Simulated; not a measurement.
# ZrC: what a guessed cell relaxes into, part 2 of 2

Aim: relax a trial structure of ZrC and see where it ends.

DFT PBE, scalar-relativistic, plane waves, PAW. Earlier steps stand in the parts before.

## 5. Spin check on a coarse mesh

File input.yaml:

```yaml
crystal:
  lattice:
    - [2.8869800985, 0.0, 0.0]
    - [0.0, 2.8869800985, 0.0]
    - [0.0, 0.0, 2.9880207248]
  atoms:
    - { symbol: Zr, position: [0.5, 0.5, 0.0], spin: 1.0 }
    - { symbol: C, position: [0.0, 0.0, 0.5] }
basis:
  ecutwfc: 420
kpoints:
  mp_grid: { grid: [6, 6, 6] }
hamiltonian:
  xc: pbe
scf:
  occupations: { method: gaussian, width: 0.1 }
  lower_state_search: "off"
output:
  forces: true
  stress: true
  eigenvalues: true
  populations: true
magnetization:
  spin_polarized: true
```

Command:

```console
$ dft run input.yaml --threads 1 --pin off --max-ram 2048MiB --backend cpu --events-out ev --progress --plain --runs-dir out
```

Log, cut to the lines that bear on the results:

```text
[...]
SCF converged after 18 iterations
Magnetization: -0.0000 μB (8.0000 up, 8.0000 down)
Absolute magnetization: 0.0000 μB (∫|ρ↑−ρ↓|, with the PAW one-centre terms)
Spin contamination: 0.0000 ħ² per cell (⟨S²⟩ above its minimum at these occupations)
Per-site moments (μB) at R_I (Å): [(-4.313307941900705e-7, 1.0435022216522183), (-2.0125514768000774e-6, 1.0435022216522183)]
Free energy (F): -4434.035236 eV
[...]
E sigma→0 (E₀):  -4434.029570 eV
Entropy (-TS):   -0.011332 eV (-5.666 meV/atom)
Fermi energy:    15.976168 eV
[...]
--- Forces (eV/Å), atoms counted from 1 ---
  atom   1  Zr    -0.00000000    -0.00000000     0.00000000
  atom   2  C      0.00000000    -0.00000000     0.00000000
[...]
--- Stress (GPa, compression-positive) ---
       -0.059391       0.000000       0.000000
        0.000000      -0.059391       0.000000
        0.000000       0.000000       0.032842
  P = ⅓ Tr σ = -0.0286 GPa (-0.286 kbar)
--- Band table (eV; the first three rows and the last of 80) ---
  k-point 0 ↑: bands = ["-32.6858", "-10.2513", "-10.0974", "-10.0974", "4.0918", "13.9703", "13.9924", "16.7882", "17.2518", "17.2518", "21.0620", "21.0620", "21.4105"]
[...]
--- Löwdin populations: 2 sites ---
  site symbol       q [e]    m [muB]
     0     Zr     11.2977    -0.0000
     1      C      4.6554    -0.0000
  spilling = 0.002927 (of n_electrons = 16.000000)
```

Wall time 3.4 s (1 thread of Intel Xeon Platinum 8375C at 2.90GHz (Ice Lake), shared host); peak memory 0.33 GiB.

By site:

```
atom  Löwdin electrons
 Zr1             11.30
  C2              4.66
```

The same cell is solved with trial moments on Zr. The largest site moment that stays is 0.00 μB and the cell's total 0.00 μB. The workflow keeps spin only above 0.25 μB on a site, so the next run goes without spin.

## 6. Final relaxation

The end of the coarse run is made exact in the group found at a tolerance of 0.06 Å and reduced to its primitive cell.

File input.yaml:

```yaml
crystal:
  lattice:
    - [2.8869800985, 0.0, 0.0]
    - [0.0, 2.8869800985, 0.0]
    - [0.0, 0.0, 2.9880207248]
  atoms:
    - { symbol: Zr, position: [0.5, 0.5, 0.0] }
    - { symbol: C, position: [0.0, 0.0, 0.5] }
basis:
  ecutwfc: 420
kpoints:
  mp_grid: { grid: [20, 20, 18] }
hamiltonian:
  xc: pbe
scf:
  occupations: { method: gaussian, width: 0.1 }
output:
  forces: true
  stress: true
  eigenvalues: true
  write_density: true
  write_potential: true
  elf: true
  volumetric_format: npy
relax:
  adjacent_minimum: "off"
  f_tol: 0.01
  max_steps: 80
  cell: { stress_tol: 0.05 }
```

Command:

```console
$ dft run input.yaml --threads 1 --pin off --max-ram 2048MiB --backend cpu --events-out ev --progress --plain --runs-dir out
```

Log:

```text
Warning: RAYON_NUM_THREADS=1 ignored (pool sized by the plan → 1); use --threads N
Engine: dft, x86_64-unknown-linux-gnu
Pseudopotentials: kind: paw
Pseudopotential: Zr, paw, valence charge 12, recommended cutoff 420 eV (normal), Zr.paw
Pseudopotential: C, paw, valence charge 4, recommended cutoff 420 eV (normal), C.paw
Functional definition: PBE
  parameter kappa = 0.804
  parameter beta = 0.06672455060314922
  exchange = pbe_x(kappa = kappa, mu = beta*pi^2/3)
  correlation = pbe_c(beta = beta)
Crystal: 2 atoms, lattice volume = 24.904 Å³
Basis set: ecut = 420 eV, 469 PW (Γ), exchange–correlation on 40×40×40 points (8 copies of the dense FFT grid, shifted against one another)
Bands: 12, of which v1, the nominal top of the filled ones, is band 8 counted from 1 (7 counted from 0)
Symmetry: 16 space group operations
Space group: P4/mmm (ITA 123), of the structure as read, at distance tolerance 2.9e-5 Å
k-points: 660 of 7200
Non-local potential: Zr, projectors of the file, l = 0: 3, l = 1: 2, l = 2: 2, l = 3: 2
Non-local potential: C, projectors of the file, l = 0: 2, l = 1: 2, l = 2: 1
PAW form: soft (Blöchl's): semilocal exchange-correlation on the pseudo side does not see the compensation charge
PAW one-centre angular grid: Zr, 590 points (default); XC on 64 Gauss nodes
PAW one-centre angular grid: C, 110 points (default); XC on 64 Gauss nodes
Initial density: superposition of atomic densities (neutral atoms: chi_scale 0, normalization atom), corrected by the library's trained network
Initial wavefunctions: pseudopotential atomic-orbital guess
Functional: x = pbe(κ = 0.804, μ = 0.2195149727645171), c = pbe(β = 0.06672455060314922)
SCF iter   1: F=—  HF=-4434.040135 eV  |F-HF|=—  |Δ(HF+E_count)|=         —  Δρ=4.26e-3  dr2=1.99e-3  ethr=1.77e-3  ⟨swp⟩=5.0  Hψ=40170  notcnv=0
preconditioner: auto → none  [metal: Δε(μ)=0.001 eV  Ē_g=17.543 eV  σ=0.100 eV  W_gap=0.01  n_scr=6 (ndim 8)  ℏωp=27.8 eV  f_vac=0.000  D(μ)=2.41/eV (n_scr^D=26)  sad-step TF]
SCF iter   2: F=—  HF=-4434.040013 eV  |F-HF|=—  |Δ(HF+E_count)|=   1.22e-4  Δρ=2.49e-3  dr2=7.70e-4  ethr=1.25e-5  ⟨swp⟩=2.1  Hψ=15255  notcnv=0
SCF iter   3: F=—  HF=-4434.040271 eV  |F-HF|=—  |Δ(HF+E_count)|=   2.58e-4  Δρ=3.43e-4  dr2=2.67e-5  ethr=4.81e-6  ⟨swp⟩=2.5  Hψ=11892  notcnv=0
SCF iter   4: F=—  HF=-4434.040314 eV  |F-HF|=—  |Δ(HF+E_count)|=   4.25e-5  Δρ=8.47e-5  dr2=1.01e-6  ethr=1.67e-7  ⟨swp⟩=2.5  Hψ=13065  notcnv=0
iter 5 did not close the SCF: its close was put off for the readings that it lacked (scf_convergence_deferred on its scf_iter line)
SCF iter   5: F=-4434.040314 eV  HF=-4434.040314 eV  |F-HF|=9.01e-9  |Δ(HF+E_count)|=   2.08e-7  Δρ=1.83e-5  dr2=4.67e-8  ethr=6.34e-9  ⟨swp⟩=2.3  Hψ=13057  notcnv=0
SCF iter   6: F=-4434.040314 eV  HF=-4434.040314 eV  |F-HF|=4.35e-9  |Δ(HF+E_count)|=   5.27e-9  Δρ=4.64e-6  dr2=6.56e-9  ethr=2.92e-10  ⟨swp⟩=5.0  Hψ=42666  notcnv=0
SCF 1 converged in 6 iterations: F = -4434.040314 eV  dr2 = 6.56e-9
relax step   1: F+E_penalty+E_count = -4434.04031378 eV  Δ(F+E_penalty+E_count) = +0.000e0 eV  max|allowed force component| = 9.861e-32 eV/Å  Δτ_max = 0.0000 Å  P = +0.234 GPa  Ω = 24.904 Å³  (6 SCF iters, dr2 threshold 1.00e-7 eV, accepted)
Crystal: 2 atoms, lattice volume = 24.965 Å³
Basis set: ecut = 420 eV, 471 PW (Γ), exchange–correlation on 40×40×40 points (8 copies of the dense FFT grid, shifted against one another)
Initial density: handed on by an earlier stage of this run
Initial wavefunctions: those handed on with the density
iter 1 solved again at ethr=2.05e-5 eV; its pass at ethr=3.10e-3 eV (dr2=3.28e-3 eV) is discarded
SCF iter   1: F=—  HF=-4434.041488 eV  |F-HF|=—  |Δ(HF+E_count)|=         —  Δρ=3.24e-3  dr2=3.34e-3  ethr=2.05e-5  ⟨swp⟩=1.3  Hψ=52055  notcnv=0
preconditioner: auto → none  [metal: Δε(μ)=0.000 eV  Ē_g=17.528 eV  σ=0.100 eV  W_gap=0.00  n_scr=6 (ndim 8)  ℏωp=27.8 eV  f_vac=0.000  D(μ)=2.44/eV (n_scr^D=28)]
SCF iter   2: F=—  HF=-4434.040891 eV  |F-HF|=—  |Δ(HF+E_count)|=   5.97e-4  Δρ=8.34e-4  dr2=1.80e-4  ethr=2.05e-5  ⟨swp⟩=1.3  Hψ=8512  notcnv=0
SCF iter   3: F=—  HF=-4434.040915 eV  |F-HF|=—  |Δ(HF+E_count)|=   2.39e-5  Δρ=2.28e-4  dr2=1.07e-5  ethr=1.13e-6  ⟨swp⟩=1.2  Hψ=8057  notcnv=0
SCF iter   4: F=—  HF=-4434.040915 eV  |F-HF|=—  |Δ(HF+E_count)|=   3.41e-7  Δρ=3.76e-5  dr2=2.01e-7  ethr=6.67e-8  ⟨swp⟩=1.9  Hψ=8795  notcnv=0
iter 5 did not close the SCF: its close was put off for the readings that it lacked (scf_convergence_deferred on its scf_iter line)
SCF iter   5: F=-4434.040915 eV  HF=-4434.040915 eV  |F-HF|=1.15e-8  |Δ(HF+E_count)|=   7.65e-8  Δρ=6.11e-6  dr2=1.44e-8  ethr=1.26e-9  ⟨swp⟩=2.3  Hψ=10901  notcnv=0
SCF iter   6: F=-4434.040915 eV  HF=-4434.040915 eV  |F-HF|=7.09e-10  |Δ(HF+E_count)|=   2.38e-9  Δρ=1.62e-6  dr2=9.56e-10  ethr=8.99e-11  ⟨swp⟩=5.1  Hψ=38690  notcnv=0
the search or the solves at the SCF's close seem to have found levels that the self-consistency loop had missed (the run counts 1). By its estimate they hold under 1e-12 electrons; where the run keeps them, the occupations were computed again with them
SCF 2 converged in 6 iterations: F = -4434.040915 eV  dr2 = 9.56e-10
relax step   2: F+E_penalty+E_count = -4434.04091465 eV  Δ(F+E_penalty+E_count) = -6.009e-4 eV  max|allowed force component| = 3.629e-29 eV/Å  Δτ_max = 0.0000 Å  P = -0.226 GPa  Ω = 24.965 Å³  energy of the carried Pulay correction = -1.034e-4 eV  (6 SCF iters, dr2 threshold 2.00e-7 eV, accepted)
Crystal: 2 atoms, lattice volume = 24.919 Å³
iter 1 solved again at ethr=2.04e-6 eV; its pass at ethr=3.10e-3 eV (dr2=3.26e-4 eV) is discarded
SCF iter   1: F=—  HF=-4434.041081 eV  |F-HF|=—  |Δ(HF+E_count)|=         —  Δρ=1.14e-3  dr2=3.46e-4  ethr=2.04e-6  ⟨swp⟩=2.4  Hψ=51644  notcnv=0
preconditioner: auto → none  [metal: Δε(μ)=0.001 eV  Ē_g=17.543 eV  σ=0.100 eV  W_gap=0.00  n_scr=6 (ndim 8)  ℏωp=27.8 eV  f_vac=0.000  D(μ)=2.43/eV (n_scr^D=28)]
SCF iter   2: F=—  HF=-4434.041003 eV  |F-HF|=—  |Δ(HF+E_count)|=   7.86e-5  Δρ=3.06e-4  dr2=1.40e-5  ethr=2.04e-6  ⟨swp⟩=2.2  Hψ=11409  notcnv=0
SCF iter   3: F=—  HF=-4434.041050 eV  |F-HF|=—  |Δ(HF+E_count)|=   4.74e-5  Δρ=9.40e-5  dr2=9.87e-7  ethr=8.73e-8  ⟨swp⟩=1.1  Hψ=8052  notcnv=0
iter 4 did not close the SCF: its close was put off for the readings that it lacked (scf_convergence_deferred on its scf_iter line)
SCF iter   4: F=-4434.041050 eV  HF=-4434.041050 eV  |F-HF|=1.01e-9  |Δ(HF+E_count)|=   5.07e-8  Δρ=7.21e-6  dr2=7.01e-9  ethr=6.17e-9  ⟨swp⟩=1.1  Hψ=8196  notcnv=0
iter 5 did not close the SCF: its close was put off for the readings that it lacked (scf_convergence_deferred on its scf_iter line)
SCF iter   5: F=-4434.041050 eV  HF=-4434.041050 eV  |F-HF|=9.00e-11  |Δ(HF+E_count)|=   2.68e-9  Δρ=1.30e-6  dr2=1.97e-10  ethr=4.38e-11  ⟨swp⟩=2.6  Hψ=12933  notcnv=0
SCF iter   6: F=-4434.041050 eV  HF=-4434.041050 eV  |F-HF|=9.09e-13  |Δ(HF+E_count)|=  1.26e-10  Δρ=1.41e-7  dr2=2.91e-12  ethr=1.23e-12  ⟨swp⟩=4.0  Hψ=37098  notcnv=0
SCF 3 converged in 6 iterations: F = -4434.041050 eV  dr2 = 2.91e-12
relax step   3: F+E_penalty+E_count = -4434.04105030 eV  Δ(F+E_penalty+E_count) = -1.357e-4 eV  max|allowed force component| = 1.553e-30 eV/Å  Δτ_max = 0.0000 Å  P = +0.137 GPa  Ω = 24.919 Å³  energy of the carried Pulay correction = -3.134e-5 eV  (6 SCF iters, dr2 threshold 2.00e-7 eV, accepted)
Crystal: 2 atoms, lattice volume = 24.937 Å³
iter 1 solved again at ethr=3.31e-8 eV; its pass at ethr=3.10e-3 eV (dr2=5.30e-6 eV) is discarded
SCF iter   1: F=—  HF=-4434.040985 eV  |F-HF|=—  |Δ(HF+E_count)|=         —  Δρ=1.62e-4  dr2=5.69e-6  ethr=3.31e-8  ⟨swp⟩=2.0  Hψ=51733  notcnv=0
preconditioner: auto → none  [metal: Δε(μ)=0.000 eV  Ē_g=17.534 eV  σ=0.100 eV  W_gap=0.00  n_scr=6 (ndim 8)  ℏωp=27.8 eV  f_vac=0.000  D(μ)=2.42/eV (n_scr^D=28)]
SCF iter   2: F=—  HF=-4434.041032 eV  |F-HF|=—  |Δ(HF+E_count)|=   4.66e-5  Δρ=4.90e-5  dr2=2.41e-7  ethr=3.31e-8  ⟨swp⟩=2.3  Hψ=12441  notcnv=0
iter 3 did not close the SCF: its close was put off for the readings that it lacked (scf_convergence_deferred on its scf_iter line)
SCF iter   3: F=-4434.041032 eV  HF=-4434.041032 eV  |F-HF|=2.40e-9  |Δ(HF+E_count)|=   1.13e-8  Δρ=1.65e-5  dr2=2.50e-8  ethr=1.51e-9  ⟨swp⟩=1.1  Hψ=8210  notcnv=0
iter 4 did not close the SCF: its close was put off for the readings that it lacked (scf_convergence_deferred on its scf_iter line)
SCF iter   4: F=-4434.041032 eV  HF=-4434.041032 eV  |F-HF|=1.55e-11  |Δ(HF+E_count)|=   2.93e-9  Δρ=9.52e-7  dr2=1.00e-10  ethr=1.56e-10  ⟨swp⟩=1.0  Hψ=7921  notcnv=0
iter 5 did not close the SCF: its close was put off for the readings that it lacked (scf_convergence_deferred on its scf_iter line)
SCF iter   5: F=-4434.041032 eV  HF=-4434.041032 eV  |F-HF|=0.00e0  |Δ(HF+E_count)|=  2.82e-11  Δρ=1.25e-7  dr2=2.11e-12  ethr=1.00e-12  ⟨swp⟩=2.5  Hψ=12808  notcnv=0
SCF iter   6: F=-4434.041032 eV  HF=-4434.041032 eV  |F-HF|=0.00e0  |Δ(HF+E_count)|=  9.09e-13  Δρ=3.20e-8  dr2=7.93e-14  ethr=1.00e-12  ⟨swp⟩=3.6  Hψ=29780  notcnv=0
SCF 4 converged in 6 iterations: F = -4434.041032 eV  dr2 = 7.93e-14
relax step   4: F+E_penalty+E_count = -4434.04103177 eV  Δ(F+E_penalty+E_count) = +1.853e-5 eV  max|allowed force component| = 5.916e-31 eV/Å  Δτ_max = 0.0000 Å  P = -0.001 GPa  Ω = 24.937 Å³  energy of the carried Pulay correction = -5.935e-5 eV  (6 SCF iters, accepted)
Basis set: ecut = 420 eV, 471 PW (Γ), exchange–correlation on 40×40×48 points (8 copies of the dense FFT grid, shifted against one another)
Initial wavefunctions: pseudopotential atomic-orbital guess (no wavefunctions were taken with the density)
iter 1 solved again at ethr=3.93e-8 eV; its pass at ethr=3.10e-3 eV (dr2=6.29e-6 eV) is discarded
SCF iter   1: F=—  HF=-4434.041101 eV  |F-HF|=—  |Δ(HF+E_count)|=         —  Δρ=3.58e-5  dr2=3.07e-8  ethr=3.93e-8  ⟨swp⟩=3.2  Hψ=63288  notcnv=0
preconditioner: auto → none  [metal: Δε(μ)=0.001 eV  Ē_g=17.534 eV  σ=0.100 eV  W_gap=0.00  n_scr=6 (ndim 8)  ℏωp=27.8 eV  f_vac=0.000  D(μ)=2.42/eV (n_scr^D=28)]
SCF iter   2: F=—  HF=-4434.041117 eV  |F-HF|=—  |Δ(HF+E_count)|=   1.57e-5  Δρ=1.82e-5  dr2=7.38e-9  ethr=1.92e-10  ⟨swp⟩=2.1  Hψ=12027  notcnv=0
SCF iter   3: F=—  HF=-4434.041117 eV  |F-HF|=—  |Δ(HF+E_count)|=   7.77e-8  Δρ=1.17e-6  dr2=2.22e-10  ethr=4.61e-11  ⟨swp⟩=2.0  Hψ=10593  notcnv=0
iter 4 did not close the SCF: its close was put off for the readings that it lacked (scf_convergence_deferred on its scf_iter line)
SCF iter   4: F=-4434.041117 eV  HF=-4434.041117 eV  |F-HF|=5.46e-12  |Δ(HF+E_count)|=  9.00e-11  Δρ=2.75e-7  dr2=6.80e-12  ethr=1.39e-12  ⟨swp⟩=2.8  Hψ=13579  notcnv=0
iter 5 did not close the SCF: its close was put off for the readings that it lacked (scf_convergence_deferred on its scf_iter line)
SCF iter   5: F=-4434.041117 eV  HF=-4434.041117 eV  |F-HF|=1.82e-12  |Δ(HF+E_count)|=  7.28e-12  Δρ=4.33e-8  dr2=4.46e-13  ethr=1.00e-12  ⟨swp⟩=1.0  Hψ=7920  notcnv=0
iter 6 did not close the SCF: its close was put off for the readings that it lacked (scf_convergence_deferred on its scf_iter line)
SCF iter   6: F=-4434.041117 eV  HF=-4434.041117 eV  |F-HF|=9.09e-13  |Δ(HF+E_count)|=  1.82e-12  Δρ=1.02e-8  dr2=1.50e-14  ethr=1.00e-12  ⟨swp⟩=1.0  Hψ=7920  notcnv=0
iter 7 did not close the SCF: its close was put off for the readings that it lacked (scf_convergence_deferred on its scf_iter line)
SCF iter   7: F=-4434.041117 eV  HF=-4434.041117 eV  |F-HF|=9.09e-13  |Δ(HF+E_count)|=  9.09e-13  Δρ=2.02e-9  dr2=3.45e-16  ethr=1.00e-12  ⟨swp⟩=1.0  Hψ=7920  notcnv=0
SCF iter   8: F=-4434.041117 eV  HF=-4434.041117 eV  |F-HF|=0.00e0  |Δ(HF+E_count)|=    0.00e0  Δρ=6.97e-10  dr2=1.29e-16  ethr=1.00e-12  ⟨swp⟩=2.0  Hψ=22374  notcnv=0
SCF 5 converged in 8 iterations: F = -4434.041117 eV  dr2 = 1.29e-16
relax step   5: F+E_penalty+E_count = -4434.04111714 eV  Δ(F+E_penalty+E_count) = -8.537e-5 eV  max|allowed force component| = 6.903e-30 eV/Å  Δτ_max = 0.0000 Å  P = +0.003 GPa  Ω = 24.937 Å³  stress off target by 3.30e-2 GPa  SCF on the basis re-selected at this cell (its energy is not comparable with the rows above)  (8 SCF iters)
basis re-selected at this cell: Δ(F+E_penalty+E_count) = -8.537e-5 eV, ΔP = +0.004 GPa vs the last step (what re-selecting the basis moved, of the pressure what is left beyond the Pulay correction that the steps carried, after the strain that the cell walked since its last selection, with what the two solves' SCF thresholds leave and, on support functions, any second-order correction that the steps lacked; it is no measure of the basis error at this ecutwfc). The dense FFT grid was sized anew with the basis: this SCF ran on 20×20×24 points, the steps before it on 20×20×20, so part of this shift can come from that change (see relax.cell in the input reference). This SCF's stress stands 3.30e-2 GPa from its target on what of the cell is left free (relax.cell.stress_tol is 5.00e-2 GPa) and its largest allowed force component is 6.90e-30 eV/Å (relax.f_tol is 1.00e-2 eV/Å): within both
SCF converged after 8 iterations
Free energy (F): -4434.041117 eV
Harris-Foulkes:  -4434.041117 eV  (|F-HF|=0.00e0)
Internal energy: -4434.029003 eV  (E = F + TS)
E sigma→0 (E₀):  -4434.035060 eV
Entropy (-TS):   -0.012114 eV (-6.057 meV/atom)
Fermi energy:    15.930247 eV
--- Per-component energies (eV) ---
  E_band       = -34.831411
  E_kinetic    = 421.331185
  E_local      = -556.117356  (includes V_loc(G=0)·N_el)
  E_nonlocal   = 106.033991
  E_hartree    = 165.735102
  E_xc         = -210.686650
  E_vxc        = -251.869874  (∫ρ·V_xc dr)
  E_paw        = -3052.224980  (= ΣΔE_a)
  E_vpaw       = -85.679591  (= ΣTr[D̂ρ^β])
  E_aug_tail   = 0.000029  (compensation charges beyond the density's cutoff)
  E_ewald      = -1308.100326
  E_smearing   = -0.012114  (= −TS)
  E_closure    = 0.000000  (closes the sum)
  Σ components = -4434.041117   (vs F -4434.041117, Δ=0.00e0)
--- Forces (eV/Å), atoms counted from 1 ---
  atom   1  Zr    -0.00000000    -0.00000000     0.00000000
  atom   2  C      0.00000000     0.00000000     0.00000000
  max |Σ_I F_I| component: 1.26e-29 eV/Å
--- Stress (GPa, compression-positive) ---
       -0.011349       0.000000       0.000000
        0.000000      -0.011349       0.000000
        0.000000       0.000000       0.032964
  P = ⅓ Tr σ = 0.0034 GPa (0.034 kbar)
--- Band table (eV; the first three rows and the last of 660) ---
  k-point 0: bands = ["-32.7056", "-10.3106", "-10.0939", "-10.0939", "4.0627", "13.9481", "13.9707", "16.6333", "17.2781", "17.2781", "21.0020", "21.0020"]
  k-point 1: bands = ["-32.7025", "-10.3441", "-10.0910", "-10.0910", "4.1208", "13.9222", "13.9704", "16.6392", "17.1768", "17.1768", "21.1071", "21.1071"]
  k-point 2: bands = ["-32.6936", "-10.4395", "-10.0828", "-10.0828", "4.2903", "13.7323", "14.0356", "16.7343", "16.9107", "16.9107", "21.3875", "21.3875"]
  k-point 659: bands = ["-32.2840", "-11.0964", "-11.0964", "-10.8385", "8.5998", "10.5379", "10.6260", "10.6260", "23.2707", "23.9251", "24.4112", "24.4793"]
--- Relaxed structure (4 steps of the walk, 4 accepted, 1 SCFs on fresh bases) ---
  F+E_penalty+E_count = -4434.04111714 eV   max|allowed force component| = 6.903e-30 eV/Å   (the final SCF, on the basis selected at the relaxed cell)
  cell:  # Å, volume = 24.9367 Å³
    - [2.8754071995291084, 9.519859777954766e-35, 0.0]
    - [0.0, 2.8754071995291084, 0.0]
    - [0.0, 0.0, 3.0160625411440902]
  atoms:
    - { symbol: Zr, position: [0.49999999999999994, 0.49999999999999994, 0.0] }
    - { symbol: C, position: [-3.5440157120837834e-35, -2.2801571677009635e-37, 0.4999999999999999] }
```

Run time: 65 s. Hardware: 1 thread of Intel Xeon Platinum 8375C at 2.90GHz (Ice Lake), shared host; peak memory 0.55 GiB.

Relaxation path:

| step | E - E(step 1) (eV/cell) | largest force component (eV/Å) | pressure (GPa) | volume (Å³) |
| --- | --- | --- | --- | --- |
| 1 | 0.0000 | 0.0000 | 0.23 | 24.90 |
| 2 | -0.0006 | 0.0000 | -0.23 | 24.97 |
| 3 | -0.0007 | 0.0000 | 0.14 | 24.92 |
| 4 | -0.0007 | 0.0000 | 0.00 | 24.94 |
| 5 | -0.0008 | 0.0000 | 0.00 | 24.94 |

Step 1 is the start. Step 5 repeats the geometry before it on a plane-wave basis chosen anew for that cell, so its energy need not be comparable with the rows above.

|  | before | after | change |
| --- | --- | --- | --- |
| a (Å) | 2.887 | 2.875 | -0.4 % |
| b (Å) | 2.887 | 2.875 | -0.4 % |
| c (Å) | 2.988 | 3.016 | +0.9 % |
| volume (Å³/atom) | 12.45 | 12.47 | +0.1 % |
| shortest distance (Å) | 2.530 | 2.531 | +0.1 % |
| space group (0.01 Å) | P4/mmm | P4/mmm | same |

The run keeps the 16 symmetry operations of the start, so it could not have lowered the symmetry.

Density in a lattice plane of the grid's cell (edges 2.88 and 3.02 Å, at 0.500 of the third edge), which holds Zr.

Values in e/Å³, 12 rows by 12 columns:
```
0.22 0.29 0.68 1.80 3.44 3.99 3.82 3.99 3.44 1.80 0.68 0.29
0.20 0.25 0.45 1.08 2.23 3.23 3.56 3.23 2.23 1.08 0.45 0.25
0.20 0.21 0.28 0.48 0.94 1.50 1.75 1.50 0.94 0.48 0.28 0.21
0.20 0.20 0.21 0.26 0.37 0.52 0.59 0.52 0.37 0.26 0.21 0.20
0.21 0.20 0.20 0.20 0.21 0.23 0.24 0.23 0.21 0.20 0.20 0.20
0.21 0.20 0.19 0.18 0.18 0.17 0.17 0.17 0.18 0.18 0.19 0.20
0.21 0.20 0.20 0.20 0.21 0.23 0.24 0.23 0.21 0.20 0.20 0.20
0.20 0.20 0.21 0.26 0.37 0.52 0.59 0.52 0.37 0.26 0.21 0.20
0.20 0.21 0.28 0.48 0.94 1.50 1.75 1.50 0.94 0.48 0.28 0.21
0.20 0.25 0.45 1.08 2.23 3.23 3.56 3.23 2.23 1.08 0.45 0.25
0.22 0.29 0.68 1.80 3.44 3.99 3.82 3.99 3.44 1.80 0.68 0.29
0.23 0.32 0.81 2.17 3.89 3.77 3.09 3.77 3.89 2.17 0.81 0.32
```
Columns run along the first of these edges and rows up along the second, over one cell in 12 and 12 even steps from the bottom left corner. Atoms in the plane (fractional): Zr at (0.50, 0.00).

ELF in the same plane.

Ten even steps from ' ' (0.08) to '@' (0.80):
```
......::++%%@@@@%%++::::::++%%@@@@%%++::....
......::==##@@@@@@%%**++**%%@@@@@@##==::....
........--++%%@@@@@@@@%%@@@@@@@@%%++--......
....    ..--**##@@@@@@@@@@@@@@##**--..    ..
......    ..--++##%%@@@@@@%%##++--..    ....
::....      ..::--==++**++==--::..      ....
::::....        ..::::::::::..        ....::
::::::......                      ......::::
::::::::......                  ......::::::
::::::::::........          ........::::::::
::::::::......                  ......::::::
::::::......                      ......::::
::::....        ..::::::::::..        ....::
::....      ..::--==++**++==--::..      ....
......    ..--++##%%@@@@@@%%##++--..    ....
....    ..--**##@@@@@@@@@@@@@@##**--..    ..
........--++%%@@@@@@@@%%@@@@@@@@%%++--......
......::==##@@@@@@%%**++**%%@@@@@@##==::....
......::++%%@@@@%%++::::::++%%@@@@%%++::....
......--**%%@@@@##==      ==##@@@@%%**--....
```
Columns run along the first of these edges and rows up along the second, over one cell in 22 and 20 even steps from the bottom left corner. Atoms in the plane (fractional): Zr at (0.50, 0.00).

Both are smooth fields of the valence electrons: close to the nuclei they are not physical.

The highest ELF values outside the cores: 0.82 in the shell around C, 0.7 Å from C.

## 7. Outcome

The summary covers parts 1 to 2. Changes of volume or cell count from the first structure of part 1.

| quantity | value |
| --- | --- |
| symmetry at the end (tolerance 0.05 Å) | space group P4/mmm (No. 123) |
| conventional cell | a = 2.875 Å, b = 2.875 Å, c = 3.016 Å, α = 90.00°, β = 90.00°, γ = 90.00° |
| volume | 12.47 Å³/atom |
| energy over the elements | +0.37 eV/atom |
| gap on the mesh | none (metal) |

What this shows: The symmetry goes from space group P4mm (No. 99) to space group P4/mmm (No. 123), and the volume per atom shrinks by 20.9 % from the first guess. The formation energy is positive, so the separate elements lie lower. No finished test with a distortion of lower symmetry is shown, so the end may be a saddle point. Other magnetic orders were not searched.
